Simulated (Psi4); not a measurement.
# Two attempts at NbH4 (SMILES [H][Nb]([H])([H])[H])

Wanted: a single-point energy of NbH4, UHF/def2-TZVPP (density fitting, core potential).

The calculation is run with Psi4 1.11.

## (1) The system as given

NbH4 has 5 atoms, charge 0, and is taken as a doublet. SMILES: `[H][Nb]([H])([H])[H]`. The shape comes from GFN2-xTB, which is rough for such elements, and wasn't checked as a minimum.

Bond lengths: Nb1–H2 1.747 Å, Nb1–H3 1.747 Å, Nb1–H4 1.747 Å, Nb1–H5 1.747 Å. Angles: H2–Nb1–H3 109.5°, H2–Nb1–H4 109.5°, H2–Nb1–H5 109.5°, H3–Nb1–H4 109.5°, H3–Nb1–H5 109.5°, H4–Nb1–H5 109.5°.

## (2) The input as first written

calc.inp reads:

```
memory 1600 mb

molecule {
  0 2
  Nb    -0.000030    -0.000030    -0.000020
  H      0.010320    -0.016840     1.746530
  H      1.643250     0.010760    -0.591780
  H     -0.831130     1.429120    -0.563590
  H     -0.822410    -1.423020    -0.591140
}

set reference rhf
set scf_type df

e = energy("scf/def2-TZVPP")
print_variables()
```

On the command line:

```console
$ psi4 -n 1 calc.inp calc.out
```

calc.out:

```text
Psi4 1.11 release

   => Loading Basis Set <=

    Name: DEF2-TZVPP
    Role: ORBITAL
    Keyword: BASIS

    !!!  WARNING: ECP capability is in beta. Please check occupations closely.  !!!

         ---------------------------------------------------------
                                   SCF
                              RHF Reference
                        1 Threads,   1525 MiB Core
         ---------------------------------------------------------

  ==> Geometry <==

    Molecular point group: c1
    Full point group: C1

    Geometry (in Angstrom), charge = 0, multiplicity = 2:

       Center              X                  Y                   Z               Mass
    ------------   -----------------  -----------------  -----------------  -----------------
         NB          -0.000001559494    -0.000001455528    -0.000001039663    92.906373000000
         H            0.010348440506    -0.016811455528     1.746548960337     1.007825032230
         H            1.643278440506     0.010788544472    -0.591761039663     1.007825032230
         H           -0.831101559494     1.429148544472    -0.563571039663     1.007825032230
         H           -0.822381559494    -1.422991455528    -0.591121039663     1.007825032230

  Running in c1 symmetry.

  Rotational constants: A =      2.05611  B =      2.05610  C =      2.05601 [cm^-1]
  Rotational constants: A =  61640.47911  B =  61640.32148  C =  61637.70121 [MHz]
  Nuclear repulsion =   16.867599504221225

  Charge       = 0
  Multiplicity = 2
  Electrons    = 17
  Nalpha       = 9
  Nbeta        = 8

  ==> Algorithm <==

  SCF Algorithm Type is DF.
  DIIS enabled.
  MOM disabled.
  Fractional occupation disabled.
  Guess Type is SAD.
  Energy threshold   = 1.00e-06
  Density threshold  = 1.00e-06
  Integral threshold = 1.00e-12

  ==> Primary Basis <==

  Basis Set: DEF2-TZVPP
    Blend: DEF2-TZVPP
    Number of shells: 40
    Number of basis functions: 112
    Number of Cartesian functions: 131
    Spherical Harmonics?: true
    Max angular momentum: 4

  Core potential: DEF2-TZVPP
    Number of shells: 4
    Number of ECP primitives: 14
    Number of ECP core electrons: 28
    Max angular momentum: 3

RuntimeError:
Fatal Error: RHF: RHF reference is only for singlets.

Printing out the relevant lines from the Psithon --> Python processed input file:
      H     -0.822410    -1.423020    -0.591140
    """)
    core.IO.set_default_namespace("")
    core.set_global_option("REFERENCE", "rhf")
    core.set_global_option("SCF_TYPE", "df")
--> e = energy("scf/def2-TZVPP")
    print_variables()

!----------------------------------------------------------------------------------!
!                                                                                  !
! Fatal Error: RHF: RHF reference is only for singlets.                            !
!                                                                                  !
!----------------------------------------------------------------------------------!

    Psi4 run time: 0:00:00.40
```

Run time: 1.4 s. Hardware: 1 thread of AMD EPYC 7R43 (Zen 3), shared host; peak memory 0.14 GiB.

## (3) Diagnosis

The program refused the input.

The log says `Fatal Error: RHF: RHF reference is only for singlets.`. To mend it: reference UHF in place of RHF.

## (4) The mended input

h4nb.dat reads:

```
memory 1600 mb

molecule geom {
  0 2
  Nb    -0.000030    -0.000030    -0.000020
  H      0.010320    -0.016840     1.746530
  H      1.643250     0.010760    -0.591780
  H     -0.831130     1.429120    -0.563590
  H     -0.822410    -1.423020    -0.591140
}

set {
  reference uhf
  scf_type df
}

e_tot, wfn = energy('scf/def2-TZVPP', return_wfn=True)
```

On the command line:

```console
$ psi4 h4nb.dat h4nb.out -n 1
```

h4nb.out:

```text
[...]
    !!!  WARNING: ECP capability is in beta. Please check occupations closely.  !!!
[...]
  Running in c1 symmetry.
[...]
  Nuclear repulsion =   16.867599504221225
[...]
  Multiplicity = 2
[...]
  Nalpha       = 9
  Nbeta        = 8
[...]
    Number of basis functions: 112
[...]
   @DF-UHF iter   1:   -58.43002439219850   -4.26884e-01   3.28077e-03 DIIS/ADIIS
[...]
   @DF-UHF iter  15:   -58.59410346408816   -7.19244e-08   6.17931e-07 DIIS
[...]
   @S^2 Observed:                7.649150300E-01
[...]
    Orbital Energies [Eh]
    ---------------------
    Alpha Occupied:
       1A     -2.875449     2A     -1.803458     3A     -1.781649
       4A     -1.764034     5A     -0.468996     6A     -0.461080
       7A     -0.450887     8A     -0.444225     9A     -0.387755
    Alpha Virtual:
      10A      0.021446    11A      0.027510    12A      0.031762
      13A      0.034577    14A      0.093525    15A      0.130936
      16A      0.135204    17A      0.138618    18A      0.250655
      19A      0.254077    20A      0.256767    21A      0.273985
      22A      0.316845    23A      0.350754    24A      0.434972
      25A      0.439482    26A      0.442918    27A      0.488936
[...]
  @DF-UHF Final Energy:   -58.59410346408816
   => Energetics <=
    Nuclear Repulsion Energy =             16.8675995042212250
    One-Electron Energy =                -130.7064535356367116
    Two-Electron Energy =                  55.2447505673273156
    Total Energy =                        -58.5941034640881639
  UHF NO Occupations:
  HONO-2 :    7  A 1.9983650
  HONO-1 :    8  A 1.9973205
[...]
 Multipole Moments:
 ------------------------------------------------------------------------------------
     Multipole            Electronic (a.u.)      Nuclear  (a.u.)        Total (a.u.)
 ------------------------------------------------------------------------------------
 L = 1.  Multiply by 2.5417464519 to convert [e a0] to [Debye]
 Dipole X            :         -0.0002393            0.0002334           -0.0000059
 Dipole Y            :         -0.0003699            0.0002178           -0.0001521
 Dipole Z            :         -0.0001844            0.0001556           -0.0000288
 Magnitude           :                                                    0.0001549
[...]
```

Wall time 3.3 s (1 thread of AMD EPYC 7R43 (Zen 3), shared host); peak memory 0.26 GiB.

## (5) Outcome

Level: UHF/def2-TZVPP (density fitting, core potential).

| quantity | value |
| --- | --- |
| total energy | -58.59410 Eh |
| dipole moment | 0.00 D |
| HOMO energy (highest over α and β) | -10.55 eV |
| LUMO energy (lowest over α and β) | 0.58 eV |
| ⟨S²⟩ | 0.765 |
